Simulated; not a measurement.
# TlGaPtC6N6: what a guessed cell relaxes into

Aim: relax a trial structure of TlGaPtC6N6 and see where it ends.

Computed with an electronic-structure code (DFT PBE, scalar-relativistic, plane waves, PAW, unless a step's input says otherwise).

**1. The starting structure**

The structure is cubic, space group F-43m (No. 216). The conventional cell has a = 10.147 Å, b = 10.147 Å, c = 10.147 Å, α = 90.00°, β = 90.00°, γ = 90.00°. Around Tl (site symmetry -43m) lie 12 N at 3.63 Å and 12 C at 3.64 Å. Around Ga (site symmetry -43m) lie 6 C at 1.90 Å. Around Pt (site symmetry -43m) lie 6 N at 2.01 Å. Around C (site symmetry 2mm) lie 1 N at 1.17 Å. N (site symmetry 2mm) is surrounded by 1 C at 1.17 Å.

As a file:

```
CELL_PARAMETERS angstrom
0.00000 5.07350 5.07350
5.07350 0.00000 5.07350
5.07350 5.07350 0.00000
ATOMIC_POSITIONS crystal
Tl 0.75000 0.75000 0.75000
Ga 0.00000 0.00000 0.00000
Pt 0.50000 0.50000 0.50000
C 0.81315 0.18685 0.18685
C 0.18685 0.18685 0.81315
C 0.81315 0.18685 0.81315
C 0.18685 0.81315 0.81315
C 0.81315 0.81315 0.18685
C 0.18685 0.81315 0.18685
N 0.69784 0.30216 0.30216
N 0.30216 0.30216 0.69784
N 0.69784 0.30216 0.69784
N 0.30216 0.69784 0.69784
N 0.69784 0.69784 0.30216
N 0.30216 0.69784 0.30216
```

Recipe of the guess: cyanide-bridged rock-salt net of two metals, 1 guest cations a cell (F-43m, No. 216). Its size is a rough estimate.

**2. The guess as it stands, on a coarse mesh**

input.yaml reads:

```yaml
crystal:
  lattice:
    - [0.0, 5.0735, 5.0735]
    - [5.0735, 0.0, 5.0735]
    - [5.0735, 5.0735, 0.0]
  atoms:
    - { symbol: Tl, position: [0.75, 0.75, 0.75] }
    - { symbol: Ga, position: [0.0, 0.0, 0.0] }
    - { symbol: Pt, position: [0.5, 0.5, 0.5] }
    - { symbol: C, position: [0.81314674, 0.18685326, 0.18685326] }
    - { symbol: C, position: [0.18685326, 0.18685326, 0.81314674] }
    - { symbol: C, position: [0.81314674, 0.18685326, 0.81314674] }
    - { symbol: C, position: [0.18685326, 0.81314674, 0.81314674] }
    - { symbol: C, position: [0.81314674, 0.81314674, 0.18685326] }
    - { symbol: C, position: [0.18685326, 0.81314674, 0.18685326] }
    - { symbol: "N", position: [0.69784173, 0.30215827, 0.30215827] }
    - { symbol: "N", position: [0.30215827, 0.30215827, 0.69784173] }
    - { symbol: "N", position: [0.69784173, 0.30215827, 0.69784173] }
    - { symbol: "N", position: [0.30215827, 0.69784173, 0.69784173] }
    - { symbol: "N", position: [0.69784173, 0.69784173, 0.30215827] }
    - { symbol: "N", position: [0.30215827, 0.69784173, 0.30215827] }
basis:
  ecutwfc: 420
kpoints:
  mp_grid: { grid: [4, 4, 4] }
hamiltonian:
  xc: pbe
scf:
  occupations: { method: gaussian, width: 0.1 }
  lower_state_search: "off"
output:
  forces: true
  stress: true
  eigenvalues: true
```

On the command line:

```console
$ dft run input.yaml --threads 1 --pin off --max-ram 2560MiB --backend cpu --events-out ev --progress --plain --runs-dir out
```

The log of the run, cut to the lines that bear on the results:

```text
[...]
SCF converged after 12 iterations
Free energy (F): -31546.422397 eV
[...]
E sigma→0 (E₀):  -31546.376118 eV
Entropy (-TS):   -0.092558 eV (-6.171 meV/atom)
Fermi energy:    6.089244 eV
[...]
--- Forces (eV/Å), atoms counted from 1 ---
  atom   1  Tl    -0.00000000     0.00000000    -0.00000000
  atom   2  Ga    -0.00000000     0.00000000    -0.00000000
  atom   3  Pt     0.00000000     0.00000000     0.00000000
  atom   4  C      3.51869397    -0.00000000    -0.00000000
  atom   5  C      0.00000000    -0.00000000     3.51869397
  atom   6  C      0.00000000    -3.51869397    -0.00000000
  atom   7  C     -3.51869397     0.00000000    -0.00000000
  atom   8  C      0.00000000     0.00000000    -3.51869397
[...]
--- Stress (GPa, compression-positive) ---
       15.430042       0.000000       0.000000
        0.000000      15.430042      -0.000000
        0.000000      -0.000000      15.430042
  P = ⅓ Tr σ = 15.4300 GPa (154.300 kbar)
--- Band table (eV; the first three rows and the last of 8) ---
[...]
```

Wall time 12 s (1 thread of AMD EPYC 7B13 (Zen 3), shared host); peak memory 0.58 GiB.

The probe gives pressure 15.4 GPa, largest force 3.52 eV/Å, gap on this mesh none (metal). A cheap, loose relaxation comes first.

**3. Spin check on a coarse mesh**

input.yaml, as its differences from that of step 2:

```diff
@@ -8,3 +8,3 @@
     - { symbol: Ga, position: [0.0, 0.0, 0.0] }
-    - { symbol: Pt, position: [0.5, 0.5, 0.5] }
+    - { symbol: Pt, position: [0.5, 0.5, 0.5], spin: 1.0 }
     - { symbol: C, position: [0.81314674, 0.18685326, 0.18685326] }
@@ -34 +34,4 @@
   eigenvalues: true
+  populations: true
+magnetization:
+  spin_polarized: true
```

On the command line:

```console
$ dft run input.yaml --threads 1 --pin off --max-ram 2560MiB --backend cpu --events-out ev --progress --plain --runs-dir out
```

The log of the run:

```text
[... 64 lines left out ...]
SCF 1 converged in 23 iterations: F = -31546.626722 eV  dr2 = 3.48e-10
SCF converged after 23 iterations
Magnetization: 1.7848 μB (49.8924 up, 48.1076 down)
Absolute magnetization: 1.8816 μB (∫|ρ↑−ρ↓|, with the PAW one-centre terms)
Spin contamination: 0.0290 ħ² per cell (⟨S²⟩ above its minimum at these occupations)
Per-site moments (μB) at R_I (Å): [(0.055541397467287604, 1.495863251141405), (0.0080192690237917, 0.78210001205325), (0.831098780384121, 0.8280937641528751), (0.005244983819771345, 0.4826249737938751), (0.005244983819771341, 0.4826249737938751), (0.005244983819771339, 0.48262497379387503), (0.005244983819771383, 0.48262497379387503), (0.005244983819771389, 0.48262497379387503), (0.00524498381977137, 0.4826249737938751), (0.051894327396322895, 0.4826249737938751), (0.0518943273963229, 0.4826249737938751), (0.05189432739632278, 0.48262497379387503), (0.05189432739632288, 0.48262497379387503), (0.05189432739632282, 0.48262497379387503), (0.05189432739632288, 0.4826249737938751)]
Free energy (F): -31546.626722 eV
Harris-Foulkes:  -31546.626722 eV  (|F-HF|=4.26e-10)
Internal energy: -31546.579860 eV  (E = F + TS)
E sigma→0 (E₀):  -31546.603291 eV
Entropy (-TS):   -0.046862 eV (-3.124 meV/atom)
Fermi energy:    6.029441 eV
--- Per-component energies (eV) ---
  E_band       = -912.043343
  E_kinetic    = 2394.422265
  E_local      = -11441.489717  (includes V_loc(G=0)·N_el)
  E_nonlocal   = 1409.838870
  E_hartree    = 4578.933946
  E_xc         = -1198.470113
  E_vxc        = -1300.642459  (∫ρ·V_xc dr)
  E_paw        = -22970.337051  (= ΣΔE_a)
  E_vpaw       = -1132.040821  (= ΣTr[D̂ρ^β])
  E_aug_tail   = 0.000803  (compensation charges beyond the density's cutoff)
  E_ewald      = -4319.478863
  E_smearing   = -0.046862  (= −TS)
  E_closure    = -0.000000  (closes the sum)
  Σ components = -31546.626722   (vs F -31546.626722, Δ=0.00e0)
--- Forces (eV/Å), atoms counted from 1 ---
  atom   1  Tl    -0.00000000     0.00000000    -0.00000000
  atom   2  Ga    -0.00000000     0.00000000     0.00000000
  atom   3  Pt    -0.00000000     0.00000000    -0.00000000
  atom   4  C      3.72891813    -0.00000000     0.00000000
  atom   5  C      0.00000000    -0.00000000     3.72891813
  atom   6  C      0.00000000    -3.72891813     0.00000000
  atom   7  C     -3.72891813     0.00000000     0.00000000
  atom   8  C      0.00000000     0.00000000    -3.72891813
  atom   9  C      0.00000000     3.72891813    -0.00000000
  atom  10  N     -2.05311888    -0.00000000    -0.00000000
  atom  11  N     -0.00000000     0.00000000    -2.05311888
  atom  12  N     -0.00000000     2.05311888     0.00000000
  atom  13  N      2.05311888    -0.00000000    -0.00000000
  atom  14  N     -0.00000000     0.00000000     2.05311888
  atom  15  N     -0.00000000    -2.05311888     0.00000000
  max |Σ_I F_I| component: 4.44e-16 eV/Å
--- Stress (GPa, compression-positive) ---
       16.373596       0.000000       0.000000
        0.000000      16.373596      -0.000000
        0.000000      -0.000000      16.373596
  P = ⅓ Tr σ = 16.3736 GPa (163.736 kbar)
--- Band table (eV; the first three rows and the last of 16) ---
  k-point 0 ↑: bands = ["-95.5912", "-49.9297", "-49.9297", "-49.9297", "-14.7561", "-14.3438", "-14.3438", "-14.3438", "-14.3299", "-14.3299", "-10.4474", "-10.4474", "-9.9622", "-9.9622", "-9.9622", "-7.9190", "-7.5368", "-7.5368", "-7.5368", "-7.5344", "-7.5344", "-5.5600", "-5.5600", "-5.3786", "-4.4379", "-4.4379", "-4.4379", "-2.3732", "-2.3732", "-2.3732", "-1.8585", "-1.8585", "-1.8585", "-1.4287", "-0.3347", "-0.3347", "-0.3347", "-0.3117", "-0.3117", "-0.3117", "0.3317", "0.3317", "0.3317", "1.0395", "1.0395", "1.0395", "1.5336", "1.5336", "6.1163", "6.1163", "6.7442", "6.7442", "6.7442", "7.3106", "7.3106", "7.3106", "7.7251", "7.7251", "7.7251", "8.3121", "8.3198", "8.3198", "8.3198", "10.2091", "10.2091"]
  k-point 1 ↑: bands = ["-95.5912", "-49.9298", "-49.9297", "-49.9297", "-14.7120", "-14.3967", "-14.3567", "-14.3567", "-14.3170", "-14.3170", "-10.4461", "-10.4461", "-9.9621", "-9.9621", "-9.9621", "-7.7725", "-7.5394", "-7.5394", "-7.5350", "-7.5350", "-7.5317", "-5.9106", "-5.6922", "-5.6922", "-4.0751", "-4.0751", "-3.8642", "-2.6050", "-2.4355", "-2.4355", "-2.0979", "-2.0979", "-1.8821", "-1.3757", "-0.6602", "-0.6602", "-0.4422", "-0.2538", "-0.2534", "-0.2534", "0.2293", "0.3005", "0.3005", "1.3440", "1.3440", "1.4285", "1.7662", "1.7662", "5.9956", "5.9956", "6.2179", "6.4802", "6.4802", "6.8198", "7.2190", "7.2190", "8.0064", "8.0109", "8.0109", "8.4641", "8.4641", "8.5358", "8.8630", "9.8237", "9.8237"]
  k-point 2 ↑: bands = ["-95.5912", "-49.9298", "-49.9297", "-49.9297", "-14.6443", "-14.4731", "-14.3641", "-14.3641", "-14.3096", "-14.3096", "-10.4448", "-10.4448", "-9.9621", "-9.9620", "-9.9620", "-7.6093", "-7.5423", "-7.5423", "-7.5353", "-7.5353", "-7.4864", "-6.3361", "-5.7910", "-5.7910", "-3.5247", "-3.5247", "-3.2256", "-3.0176", "-2.9535", "-2.9535", "-2.0448", "-2.0448", "-1.8963", "-1.4807", "-0.9588", "-0.9588", "-0.3863", "-0.1667", "-0.1667", "-0.1031", "0.0572", "0.2295", "0.2295", "1.5912", "1.5912", "1.7585", "1.9970", "1.9970", "5.7858", "5.8767", "5.8767", "6.2559", "6.2559", "6.4518", "7.1156", "7.1156", "8.2032", "8.3770", "8.3770", "8.6720", "8.6720", "8.8507", "9.2732", "9.2732", "9.6258"]
  k-point 7 ↓: bands = ["-94.9486", "-49.1617", "-49.1617", "-49.1617", "-14.5156", "-14.3815", "-14.2499", "-14.2492", "-14.2419", "-14.2126", "-10.4422", "-10.4352", "-9.9541", "-9.9541", "-9.9539", "-7.6288", "-7.5307", "-7.5274", "-7.5233", "-7.5224", "-7.4797", "-6.0151", "-5.2495", "-4.7912", "-4.1761", "-4.1705", "-3.1272", "-2.8127", "-2.8059", "-2.3005", "-1.8856", "-1.8174", "-1.8121", "-1.0596", "-0.6106", "-0.5252", "-0.3642", "-0.2953", "-0.0291", "-0.0260", "0.0536", "0.3658", "0.4636", "1.7016", "1.8423", "1.8928", "1.9211", "2.1343", "6.3556", "6.3759", "6.3895", "6.6263", "6.7822", "6.8555", "7.1112", "7.2041", "7.9619", "7.9843", "7.9938", "8.1697", "8.6602", "8.6805", "9.8045", "9.8377", "9.8493"]
--- Löwdin populations: 15 sites ---
  site symbol       q [e]    m [muB]
     0     Tl     12.4739     0.1191
     1     Ga     12.5633     0.0279
     2     Pt     16.7537     0.8366
     3      C      4.0380    -0.0088
     4      C      4.0380    -0.0088
     5      C      4.0380    -0.0088
     6      C      4.0380    -0.0088
     7      C      4.0380    -0.0088
     8      C      4.0380    -0.0088
     9      N      5.2202     0.1323
    10      N      5.2202     0.1323
    11      N      5.2202     0.1323
    12      N      5.2202     0.1323
    13      N      5.2202     0.1323
    14      N      5.2202     0.1323
  spilling = 0.006734 (of n_electrons = 98.000000)
```

It took 55 s on 1 thread of AMD EPYC 7B13 (Zen 3), shared host; peak memory 0.69 GiB.

By site:

| atom | moment in the atom's sphere (μB) | Löwdin electrons |
| --- | --- | --- |
| Tl1 | 0.06 | 12.47 |
| Ga2 | 0.01 | 12.56 |
| Pt3 | 0.83 | 16.75 |
| C4 | 0.01 | 4.04 |
| C5 | 0.01 | 4.04 |
| C6 | 0.01 | 4.04 |
| C7 | 0.01 | 4.04 |
| C8 | 0.01 | 4.04 |
| C9 | 0.01 | 4.04 |
| N10 | 0.05 | 5.22 |
| N11 | 0.05 | 5.22 |
| N12 | 0.05 | 5.22 |
| N13 | 0.05 | 5.22 |
| N14 | 0.05 | 5.22 |
| N15 | 0.05 | 5.22 |

The Löwdin counts miss 0.66 of the 98 electrons, which the atomic orbitals do not span, so they are no charges.

The same cell is solved with trial moments on Pt. The largest site moment that stays is 0.83 μB and the cell's total 1.78 μB. The workflow keeps spin only above 0.25 μB on a site, so spin is kept from here on.

(Part 1 of 3 ends here.)
